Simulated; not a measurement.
# GaCNCl2 (SMILES N#[C][Ga]([Cl])[Cl]) at HF/cc-pVDZ

What is the energy change on altering one bond length of GaCNCl2 at HF/cc-pVDZ? 

The calculation is run with an electronic-structure code.

74 further runs of the same task are left out: 5 that didn't finish, 69 set aside as unsound or not needed. Runs told in other sessions of the task aren't counted.

### Step 1. The structure to begin with

GaCNCl2 has 5 atoms, charge 0, and is taken as a singlet. SMILES: `N#[C][Ga]([Cl])[Cl]`. The coordinates come from a PBE0-D4/def2-TZVP relaxation.

Bond lengths: N1–C2 1.152 Å, C2–Ga3 1.918 Å, Ga3–Cl4 2.106 Å, Ga3–Cl5 2.106 Å. Angles: N1–C2–Ga3 180.0°, C2–Ga3–Cl4 119.8°, C2–Ga3–Cl5 119.8°, Cl4–Ga3–Cl5 120.5°.

### Step 2. The energy at HF/cc-pVDZ

The input, in.yaml:

```yaml
crystal:
  periodic: [false, false, false]
  atoms:
    - {symbol: N, position_ang: [0.909600, -1.318100, 1.914000]}
    - {symbol: C, position_ang: [0.493500, -0.715000, 1.025200]}
    - {symbol: Ga, position_ang: [-0.199400, 0.288700, -0.455700]}
    - {symbol: Cl, position_ang: [-1.735500, -0.526200, -1.643200]}
    - {symbol: Cl, position_ang: [0.581700, 2.197000, -0.881800]}
basis:
  gaussian: {orbitals: cc-pVDZ}
accuracy: high
hamiltonian: {xc: hf}
output: {orbitals: {seedname: orbitals}}
```

The run is started by

```console
$ dft run in.yaml --threads 1 --pin off --max-ram 2610MiB --events-out events.jsonl --progress --plain --runs-dir runs
```

What it wrote:

```text
Warning: RAYON_NUM_THREADS=1 ignored (pool sized by the plan → 1); use --threads N
Functional definition: HF
  name "HF"
  exchange = exact_x
  correlation = 0
1995 factors; integrals over basis functions are off by at most 4.4e-9 eV
mean field evaluation 1: about -79853.0421 eV, gradient 3.1e1 eV
mean field evaluation 2: about -79853.5131 eV, gradient 3.2e1 eV
mean field evaluation 4: about -79856.4079 eV, gradient 3.4e0 eV
mean field evaluation 8: about -79856.4694 eV, gradient 3.6e-1 eV
mean field evaluation 16: about -79856.4700 eV, gradient 1.0e-8 eV
mean field -79856.47002766 eV, -2934.6711448569 hartree, gradient 1.4e-8 eV, S^2 0.000000; 0 other end points of the search recorded, 0 dependent functions left out
reference -79856.47002766 eV, -2934.6711448569 hartree; 39, 39 occupied and 52, 52 virtual orbitals, 1995 factors
Total energy: -79856.47002766 eV, -2934.6711448569 hartree
```

Wall time 6.3 s (1 thread of Arm Neoverse V1, shared host); peak memory 0.31 GiB.

### Step 3. The distorted shape at the same level

The input, molecule.yaml:

```yaml
crystal:
  periodic: [false, false, false]
  atoms:
    - symbol: "N"
      position_ang: [1.117458, -1.619193, 2.358245]
    - symbol: C
      position_ang: [0.701358, -1.016093, 1.469445]
    - symbol: Ga
      position_ang: [-0.199400, 0.288700, -0.455700]
    - symbol: Cl
      position_ang: [-1.735500, -0.526200, -1.643200]
    - symbol: Cl
      position_ang: [0.581700, 2.197000, -0.881800]
basis:
  gaussian: {orbitals: cc-pVDZ}
hamiltonian: {xc: hf}
accuracy: high
output: {orbitals: {seedname: orbitals}}
```

The run is started by

```console
$ dft run molecule.yaml --threads 1 --pin off --max-ram 2610MiB --events-out events.jsonl --progress --plain --runs-dir runs
```

What it wrote:

```text
Warning: RAYON_NUM_THREADS=1 ignored (pool sized by the plan → 1); use --threads N
Functional definition: HF
  name "HF"
  exchange = exact_x
  correlation = 0
1966 factors; integrals over basis functions are off by at most 4.4e-9 eV
mean field evaluation 1: about -79851.0166 eV, gradient 3.4e1 eV
mean field evaluation 2: about -79851.5026 eV, gradient 3.4e1 eV
mean field evaluation 4: about -79854.9384 eV, gradient 4.0e0 eV
mean field evaluation 8: about -79855.0308 eV, gradient 4.4e-1 eV
mean field evaluation 16: about -79855.0318 eV, gradient 1.5e-8 eV
mean field -79855.03176634 eV, -2934.6182897284 hartree, gradient 1.5e-8 eV, S^2 0.000000; 0 other end points of the search recorded, 0 dependent functions left out
reference -79855.03176634 eV, -2934.6182897284 hartree; 39, 39 occupied and 52, 52 virtual orbitals, 1966 factors
Total energy: -79855.03176634 eV, -2934.6182897284 hartree
```

Wall time 6.6 s (1 thread of Arm Neoverse V1, shared host); peak memory 0.31 GiB.

### Step 4. Outcome

At HF/cc-pVDZ:

| quantity | value |
| --- | --- |
| first shape: total energy | -2934.67114 Eh |
| first shape: HOMO energy | -13.12 eV |
| first shape: LUMO energy | 0.53 eV |
| first shape: HOMO–LUMO gap | 13.65 eV |
| distorted shape: total energy | -2934.61829 Eh |
| distorted shape: HOMO energy | -12.39 eV |
| distorted shape: LUMO energy | 0.01 eV |
| distorted shape: HOMO–LUMO gap | 12.40 eV |
| energy change with the C2–Ga3 bond stretched from 1.918 to 2.494 Å | 1.438 eV |

In words: With the C2–Ga3 bond stretched from 1.918 to 2.494 Å the energy rises by 1.44 eV (139 kJ/mol). The first shape isn't relaxed at this level, so the change isn't measured from a minimum.
